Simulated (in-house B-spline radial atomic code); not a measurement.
**Rg⁴⁺: excited configurations**

How much energy does it take to promote electrons of Rg⁴⁺ to other shells? Each configuration is solved by itself and compared with the reference.

The numbers are computed with in-house B-spline radial atomic code version 1 (scalar-relativistic (spin-free one-electron X2C) TPSSh, spin-polarised, spherical density, exact exchange averaged over the configuration, Fermi nucleus, basis-set limit), except any that are marked as measured or tabulated.

### Step 1. The atom as given

| Item | Value |
| --- | --- |
| element | roentgenium (Z = 111) |
| charge | +4 |
| electrons | 107 |
| configuration | [Rn] 5f14 6d5 7s2 |
| Hamiltonian | scalar-relativistic (X2C) |
| nucleus | Fermi, rms radius 6.052 fm |

The outer shells:

[Rn] 5f14 6d5 7s2
```
[Rn] core
5f [↑↓][↑↓][↑↓][↑↓][↑↓][↑↓][↑↓]
6d [↑ ][↑ ][↑ ][↑ ][↑ ]
7s [↑↓]
```

Where spins are not typed, each open shell is filled with up spins first.

The configuration is taken from the isoelectronic series, and need not be the lowest at this charge.

Input settings:

```ini
Z = 111
electrons = 107.0
configuration = [Rn] 5f14 6d5 7s2
hamiltonian = x2c
method = tpssh
spin_polarised = True
nucleus = fermi
rms_radius = 6.0522139476378785
mass_number = 282
atomic_mass = 282.169343
speed_of_light = 137.035999084
exact_exchange = averaged over the configuration
```

This reference run was done before. Its total energy is -45883.786074 hartree, and its levels are (the highest eight at most):

```tsv
orbital	occupation	energy (eV)	<r> (bohr)
6s down	1	-178.72	0.9470
5f up	7	-117.89	0.7303
5f down	7	-117.09	0.7253
6p up	3	-112.36	1.171
6p down	3	-108.65	1.160
6d up	5	-55.887	1.563
7s up	1	-50.737	2.070
7s down	1	-47.617	2.122
```

### Step 2. [Rn] 5f13 6d5 7s2 8f1

Changes to the settings of step 1:

```diff
@@ -2,3 +2,3 @@
 electrons = 107.0
-configuration = [Rn] 5f14 6d5 7s2
+configuration = [Rn] 5f13 6d5 7s2 8f1
 hamiltonian = x2c
```

On the command line:

```
> python run_scf.py task.json out
```

The settings of every run stand in task.json; they run in order.

The program writes no log. Results of the run, from its result record (rounded, main fields):

```text
{
  "status": "converged",
  "iterations": 9,
  "energy [hartree]": {"total": -45879.5411632, "kinetic": 64838.9319225, "nuclear": -126270.428872, "coulomb": 16251.5175854, "exact_exchange": -68.6625274826, "xc": -630.899271374},
  "orbitals [hartree, bohr; first row names the columns]": [
    ["name", "occ", "eps", "<r>"],
    ["1s up", 1.0, -6855.9205, 0.008928],
    ["1s down", 1.0, -6855.921, 0.008928],
    ["2s up", 1.0, -1390.6723, 0.040633],
    ["2s down", 1.0, -1390.6628, 0.040633],
    ["2p up", 3.0, -1070.4692, 0.040817],
    ["2p down", 3.0, -1070.4594, 0.040817],
    ["3s up", 1.0, -374.07655, 0.10839],
    ["3s down", 1.0, -374.0635, 0.10839],
    ["3p up", 3.0, -288.21393, 0.11678],
    ["3p down", 3.0, -288.19855, 0.11678],
    ["3d up", 5.0, -227.90222, 0.10936],
    ["3d down", 5.0, -227.88373, 0.10936],
    ["4s up", 1.0, -108.28377, 0.23294],
    ["4s down", 1.0, -108.26868, 0.23295],
    ["4p up", 3.0, -80.297054, 0.25851],
    ["4p down", 3.0, -80.285377, 0.25851],
    ["4d up", 5.0, -57.656358, 0.26959],
    ["4d down", 5.0, -57.640966, 0.26958],
    ["5s up", 1.0, -29.697641, 0.4626],
    ["5s down", 1.0, -29.645821, 0.46256],
    ["5p up", 3.0, -20.366166, 0.52881],
    ["5p down", 3.0, -20.310892, 0.52888],
    ["4f up", 7.0, -37.609147, 0.2566],
    ["4f down", 7.0, -37.589311, 0.25661],
    ["5d up", 5.0, -12.226438, 0.6015],
    ["5d down", 5.0, -12.167186, 0.60132],
    ["6s up", 1.0, -7.2462492, 0.94485],
    ["6s down", 1.0, -7.1470258, 0.93818],
    ["6p up", 3.0, -4.6647425, 1.1489],
    ["6p down", 3.0, -4.5047604, 1.1403],
    ["5f up", 7.0, -5.0326044, 0.71976],
    ["5f down", 6.0, -4.9664406, 0.71586],
    ["6d up", 5.0, -2.4841394, 1.496],
    ["7s up", 1.0, -2.1891791, 1.9836],
    ["7s down", 1.0, -2.0676169, 2.0285],
    ["8f up", 1.0, -0.367482, 8.4046]
  ],
  "sum_r [bohr^k]": {"-1": 1235.467, "1": 58.75367, "2": 128.5406},
  "energy_minus_base [hartree]": 4.24491114
}
```

Run time: 0.51 s. Hardware: 1 thread, shared host.

energy_minus_base is the energy less that of the reference run. Meta-GGA runs start from a PBE run whose iterations are not counted.

### Step 3. Run with [Xe] 4f14 5d9 5f14 6s2 6p6 6d5 7s2 7p1

Changes to the settings of step 2:

```diff
@@ -2,3 +2,3 @@
 electrons = 107.0
-configuration = [Rn] 5f13 6d5 7s2 8f1
+configuration = [Xe] 4f14 5d9 5f14 6s2 6p6 6d5 7s2 7p1
 hamiltonian = x2c
```

Result record:

```text
{
  "status": "converged",
  "iterations": 9,
  "energy [hartree]": {"total": -45873.4394896, "kinetic": 64832.1827238, "nuclear": -126273.917687, "coulomb": 16267.730494, "exact_exchange": -68.5805156349, "xc": -630.854504886},
  "orbitals [hartree, bohr; first row names the columns]": [
    ["name", "occ", "eps", "<r>"],
    ["1s up", 1.0, -6855.8938, 0.008928],
    ["1s down", 1.0, -6855.8933, 0.008928],
    ["2s up", 1.0, -1390.638, 0.040632],
    ["2s down", 1.0, -1390.6159, 0.040632],
    ["2p up", 3.0, -1070.4348, 0.040816],
    ["2p down", 3.0, -1070.4117, 0.040816],
    ["3s up", 1.0, -373.95771, 0.10839],
    ["3s down", 1.0, -373.94769, 0.10839],
    ["3p up", 3.0, -288.09178, 0.11678],
    ["3p down", 3.0, -288.08077, 0.11678],
    ["3d up", 5.0, -227.78844, 0.10935],
    ["3d down", 5.0, -227.76767, 0.10935],
    ["4s up", 1.0, -108.15409, 0.23293],
    ["4s down", 1.0, -108.1304, 0.23295],
    ["4p up", 3.0, -80.16578, 0.25849],
    ["4p down", 3.0, -80.146751, 0.25849],
    ["4d up", 5.0, -57.525018, 0.26956],
    ["4d down", 5.0, -57.500305, 0.26958],
    ["5s up", 1.0, -29.541273, 0.46234],
    ["5s down", 1.0, -29.465731, 0.46226],
    ["5p up", 3.0, -20.197329, 0.5283],
    ["5p down", 3.0, -20.11523, 0.52849],
    ["4f up", 7.0, -37.470266, 0.25657],
    ["4f down", 7.0, -37.447995, 0.25653],
    ["5d up", 5.0, -12.04411, 0.6005],
    ["5d down", 4.0, -11.975931, 0.60067],
    ["5f up", 7.0, -4.8327772, 0.71717],
    ["5f down", 7.0, -4.7582919, 0.71429],
    ["6s up", 1.0, -7.0216039, 0.94332],
    ["6s down", 1.0, -6.9278704, 0.93695],
    ["6p up", 3.0, -4.4320834, 1.1483],
    ["6p down", 3.0, -4.2780353, 1.1387],
    ["6d up", 5.0, -2.2570848, 1.5095],
    ["7s up", 1.0, -1.9991416, 2.019],
    ["7s down", 1.0, -1.8543849, 2.0589],
    ["7p up", 1.0, -1.3669826, 2.5338]
  ],
  "sum_r [bohr^k]": {"-1": 1235.499, "1": 53.07993, "2": 56.9851},
  "energy_minus_base [hartree]": 10.3465847
}
```

Wall time 0.5 s (1 thread, shared host).

### Step 4. [Xe] 4f14 5d9 5f14 6s2 6p6 6d5 7s2 8p1

Changes to the settings of step 3:

```diff
@@ -2,3 +2,3 @@
 electrons = 107.0
-configuration = [Xe] 4f14 5d9 5f14 6s2 6p6 6d5 7s2 7p1
+configuration = [Xe] 4f14 5d9 5f14 6s2 6p6 6d5 7s2 8p1
 hamiltonian = x2c
```

Result record:

```text
{
  "status": "converged",
  "iterations": 9,
  "energy [hartree]": {"total": -45872.7401644, "kinetic": 64831.4605839, "nuclear": -126256.068395, "coulomb": 16251.1280971, "exact_exchange": -68.56883466, "xc": -630.691615814},
  "orbitals [hartree, bohr; first row names the columns]": [
    ["name", "occ", "eps", "<r>"],
    ["1s up", 1.0, -6856.055, 0.008928],
    ["1s down", 1.0, -6856.0551, 0.008928],
    ["2s up", 1.0, -1390.7972, 0.040632],
    ["2s down", 1.0, -1390.7751, 0.040632],
    ["2p up", 3.0, -1070.5939, 0.040816],
    ["2p down", 3.0, -1070.5711, 0.040816],
    ["3s up", 1.0, -374.11551, 0.10839],
    ["3s down", 1.0, -374.10575, 0.10839],
    ["3p up", 3.0, -288.24953, 0.11678],
    ["3p down", 3.0, -288.23879, 0.11678],
    ["3d up", 5.0, -227.94621, 0.10935],
    ["3d down", 5.0, -227.92558, 0.10935],
    ["4s up", 1.0, -108.31137, 0.23293],
    ["4s down", 1.0, -108.28798, 0.23295],
    ["4p up", 3.0, -80.322955, 0.25849],
    ["4p down", 3.0, -80.304238, 0.25849],
    ["4d up", 5.0, -57.682187, 0.26956],
    ["4d down", 5.0, -57.657714, 0.26957],
    ["5s up", 1.0, -29.697472, 0.46234],
    ["5s down", 1.0, -29.622465, 0.46226],
    ["5p up", 3.0, -20.353357, 0.52828],
    ["5p down", 3.0, -20.271686, 0.52848],
    ["4f up", 7.0, -37.627425, 0.25657],
    ["4f down", 7.0, -37.605398, 0.25652],
    ["5d up", 5.0, -12.199697, 0.60044],
    ["5d down", 4.0, -12.132086, 0.60064],
    ["5f up", 7.0, -4.9872557, 0.71696],
    ["5f down", 7.0, -4.9137575, 0.71412],
    ["6s up", 1.0, -7.1734234, 0.94327],
    ["6s down", 1.0, -7.0818766, 0.93674],
    ["6p up", 3.0, -4.5830759, 1.1473],
    ["6p down", 3.0, -4.4303102, 1.1381],
    ["6d up", 5.0, -2.3989066, 1.4955],
    ["7s up", 1.0, -2.1075002, 1.9841],
    ["7s down", 1.0, -1.9850193, 2.0334],
    ["8p up", 1.0, -0.73960345, 4.7026]
  ],
  "sum_r [bohr^k]": {"-1": 1235.339, "1": 55.11007, "2": 73.64508},
  "energy_minus_base [hartree]": 11.04591
}
```

It took 0.52 s on 1 thread, shared host.

### Step 5. Configuration [Rn] 5f14 6d5 7s1 8d1

Changes to the settings of step 4:

```diff
@@ -2,3 +2,3 @@
 electrons = 107.0
-configuration = [Xe] 4f14 5d9 5f14 6s2 6p6 6d5 7s2 8p1
+configuration = [Rn] 5f14 6d5 7s1 8d1
 hamiltonian = x2c
```

Result record:

```text
{
  "status": "converged",
  "iterations": 10,
  "energy [hartree]": {"total": -45882.4622595, "kinetic": 64838.4667708, "nuclear": -126321.545639, "coulomb": 16301.1552212, "exact_exchange": -68.8181977796, "xc": -631.720414543},
  "orbitals [hartree, bohr; first row names the columns]": [
    ["name", "occ", "eps", "<r>"],
    ["1s up", 1.0, -6855.4383, 0.008928],
    ["1s down", 1.0, -6855.4362, 0.008928],
    ["2s up", 1.0, -1390.1583, 0.040633],
    ["2s down", 1.0, -1390.1485, 0.040632],
    ["2p up", 3.0, -1069.9544, 0.040817],
    ["2p down", 3.0, -1069.945, 0.040816],
    ["3s up", 1.0, -373.52821, 0.10839],
    ["3s down", 1.0, -373.5243, 0.10839],
    ["3p up", 3.0, -287.66471, 0.11678],
    ["3p down", 3.0, -287.66085, 0.11678],
    ["3d up", 5.0, -227.35344, 0.10936],
    ["3d down", 5.0, -227.34561, 0.10936],
    ["4s up", 1.0, -107.74969, 0.23296],
    ["4s down", 1.0, -107.74057, 0.23296],
    ["4p up", 3.0, -79.767443, 0.25853],
    ["4p down", 3.0, -79.760114, 0.25853],
    ["4d up", 5.0, -57.127237, 0.26962],
    ["4d down", 5.0, -57.117476, 0.26962],
    ["5s up", 1.0, -29.182145, 0.4629],
    ["5s down", 1.0, -29.158855, 0.463],
    ["5p up", 3.0, -19.865753, 0.52963],
    ["5p down", 3.0, -19.846632, 0.52979],
    ["4f up", 7.0, -37.073066, 0.25667],
    ["4f down", 7.0, -37.064495, 0.25665],
    ["5d up", 5.0, -11.749464, 0.60372],
    ["5d down", 5.0, -11.731185, 0.60352],
    ["6s up", 1.0, -6.902885, 0.95457],
    ["6s down", 1.0, -6.8247821, 0.94612],
    ["6p up", 3.0, -4.3936014, 1.1689],
    ["6p down", 3.0, -4.240672, 1.1539],
    ["5f up", 7.0, -4.6000865, 0.73002],
    ["5f down", 7.0, -4.5664437, 0.72452],
    ["6d up", 5.0, -2.303329, 1.5428],
    ["7s up", 1.0, -2.0787376, 2.0264],
    ["8d up", 1.0, -0.53266593, 6.1322]
  ],
  "sum_r [bohr^k]": {"-1": 1235.918, "1": 55.72543, "2": 88.56325},
  "energy_minus_base [hartree]": 1.32381479
}
```

Run time: 0.54 s. Hardware: 1 thread, shared host.

### Step 6. Configuration [Rn] 5f13 6d5 7s2 7d1

Changes to the settings of step 5:

```diff
@@ -2,3 +2,3 @@
 electrons = 107.0
-configuration = [Rn] 5f14 6d5 7s1 8d1
+configuration = [Rn] 5f13 6d5 7s2 7d1
 hamiltonian = x2c
```

Result record:

```text
{
  "status": "converged",
  "iterations": 9,
  "energy [hartree]": {"total": -45880.1000576, "kinetic": 64839.3992013, "nuclear": -126288.415323, "coulomb": 16268.5832628, "exact_exchange": -68.6656870042, "xc": -631.001511263},
  "orbitals [hartree, bohr; first row names the columns]": [
    ["name", "occ", "eps", "<r>"],
    ["1s up", 1.0, -6855.7575, 0.008928],
    ["1s down", 1.0, -6855.758, 0.008928],
    ["2s up", 1.0, -1390.5091, 0.040633],
    ["2s down", 1.0, -1390.4993, 0.040633],
    ["2p up", 3.0, -1070.3061, 0.040817],
    ["2p down", 3.0, -1070.2959, 0.040817],
    ["3s up", 1.0, -373.91461, 0.10839],
    ["3s down", 1.0, -373.90156, 0.10839],
    ["3p up", 3.0, -288.05206, 0.11678],
    ["3p down", 3.0, -288.03669, 0.11678],
    ["3d up", 5.0, -227.7403, 0.10936],
    ["3d down", 5.0, -227.72168, 0.10936],
    ["4s up", 1.0, -108.12252, 0.23294],
    ["4s down", 1.0, -108.10723, 0.23295],
    ["4p up", 3.0, -80.135864, 0.25851],
    ["4p down", 3.0, -80.124017, 0.25851],
    ["4d up", 5.0, -57.495234, 0.2696],
    ["4d down", 5.0, -57.479612, 0.26958],
    ["5s up", 1.0, -29.537328, 0.46261],
    ["5s down", 1.0, -29.485102, 0.46256],
    ["5p up", 3.0, -20.205925, 0.52882],
    ["5p down", 3.0, -20.150392, 0.52889],
    ["4f up", 7.0, -37.44802, 0.2566],
    ["4f down", 7.0, -37.428046, 0.25661],
    ["5d up", 5.0, -12.066361, 0.60152],
    ["5d down", 5.0, -12.006866, 0.60134],
    ["6s up", 1.0, -7.0888927, 0.9451],
    ["6s down", 1.0, -6.9879831, 0.93837],
    ["6p up", 3.0, -4.5093636, 1.1493],
    ["6p down", 3.0, -4.3472963, 1.1408],
    ["5f up", 7.0, -4.8732538, 0.71996],
    ["5f down", 6.0, -4.8065591, 0.71598],
    ["6d up", 5.0, -2.3321128, 1.5013],
    ["7s up", 1.0, -2.0485064, 2.0047],
    ["7s down", 1.0, -1.9219373, 2.045],
    ["7d up", 1.0, -0.86925442, 3.4964]
  ],
  "sum_r [bohr^k]": {"-1": 1235.629, "1": 53.91533, "2": 63.05832},
  "energy_minus_base [hartree]": 3.68601675
}
```

Run time: 0.5 s. Hardware: 1 thread, shared host.

### Step 7. Run with [Xe] 4f14 5d9 5f14 6s2 6p6 6d5 7s2 8d1

Changes to the settings of step 6:

```diff
@@ -2,3 +2,3 @@
 electrons = 107.0
-configuration = [Rn] 5f13 6d5 7s2 7d1
+configuration = [Xe] 4f14 5d9 5f14 6s2 6p6 6d5 7s2 8d1
 hamiltonian = x2c
```

Result record:

```text
{
  "status": "converged",
  "iterations": 9,
  "energy [hartree]": {"total": -45872.5289785, "kinetic": 64831.1619767, "nuclear": -126250.747584, "coulomb": 16246.2823853, "exact_exchange": -68.5676537301, "xc": -630.658102636},
  "orbitals [hartree, bohr; first row names the columns]": [
    ["name", "occ", "eps", "<r>"],
    ["1s up", 1.0, -6856.1024, 0.008928],
    ["1s down", 1.0, -6856.1028, 0.008928],
    ["2s up", 1.0, -1390.8433, 0.040632],
    ["2s down", 1.0, -1390.8211, 0.040632],
    ["2p up", 3.0, -1070.64, 0.040816],
    ["2p down", 3.0, -1070.6172, 0.040816],
    ["3s up", 1.0, -374.16124, 0.10839],
    ["3s down", 1.0, -374.15157, 0.10839],
    ["3p up", 3.0, -288.29526, 0.11678],
    ["3p down", 3.0, -288.28463, 0.11678],
    ["3d up", 5.0, -227.99193, 0.10935],
    ["3d down", 5.0, -227.97129, 0.10935],
    ["4s up", 1.0, -108.3571, 0.23293],
    ["4s down", 1.0, -108.33377, 0.23295],
    ["4p up", 3.0, -80.368657, 0.25849],
    ["4p down", 3.0, -80.350031, 0.25849],
    ["4d up", 5.0, -57.727911, 0.26956],
    ["4d down", 5.0, -57.703471, 0.26957],
    ["5s up", 1.0, -29.743075, 0.46234],
    ["5s down", 1.0, -29.668127, 0.46226],
    ["5p up", 3.0, -20.39893, 0.52828],
    ["5p down", 3.0, -20.317317, 0.52848],
    ["4f up", 7.0, -37.673136, 0.25657],
    ["4f down", 7.0, -37.651154, 0.25652],
    ["5d up", 5.0, -12.245129, 0.60042],
    ["5d down", 4.0, -12.17766, 0.60063],
    ["5f up", 7.0, -5.032455, 0.71693],
    ["5f down", 7.0, -4.9591813, 0.71408],
    ["6s up", 1.0, -7.2182078, 0.94333],
    ["6s down", 1.0, -7.1269496, 0.9367],
    ["6p up", 3.0, -4.6281078, 1.1471],
    ["6p down", 3.0, -4.4750409, 1.138],
    ["6d up", 5.0, -2.4425705, 1.4945],
    ["7s up", 1.0, -2.148419, 1.9844],
    ["7s down", 1.0, -2.0273631, 2.029],
    ["8d up", 1.0, -0.54137778, 6.0263]
  ],
  "sum_r [bohr^k]": {"-1": 1235.292, "1": 56.42323, "2": 89.55656},
  "energy_minus_base [hartree]": 11.2570958
}
```

Wall time 0.52 s (1 thread, shared host).

### Step 8. The excitation energies

| net move | configuration | 2|M_S|+1 | energy above the reference (eV) | largest <r> (bohr) |
| --- | --- | --- | --- | --- |
| 7s → 8d | [Rn] 5f14 6d5 7s1 8d1 | 8 | 36.023 | 6.13 |
| 5f → 7d | [Rn] 5f13 6d5 7s2 7d1 | 8 | 100.30 | 3.50 |
| 5f → 8f | [Rn] 5f13 6d5 7s2 8f1 | 8 | 115.51 | 8.40 |
| 5d → 7p | [Xe] 4f14 5d9 5f14 6s2 6p6 6d5 7s2 7p1 | 8 | 281.54 | 2.53 |
| 5d → 8p | [Xe] 4f14 5d9 5f14 6s2 6p6 6d5 7s2 8p1 | 8 | 300.57 | 4.70 |
| 5d → 8d | [Xe] 4f14 5d9 5f14 6s2 6p6 6d5 7s2 8d1 | 8 | 306.32 | 6.03 |

**Reading.** The lowest of them is 7s → 8d at 36.023 eV and the highest 5d → 8d at 306.32 eV. 5 of them lie more than 60 % above minus the reference's highest level (47.617 eV), in the range where a state can decay by emitting an electron. The reference has 2|M_S|+1 = 6; 6 of the configurations differ from it in spin. These are spherical averages at the typed spins, not spectroscopic levels.
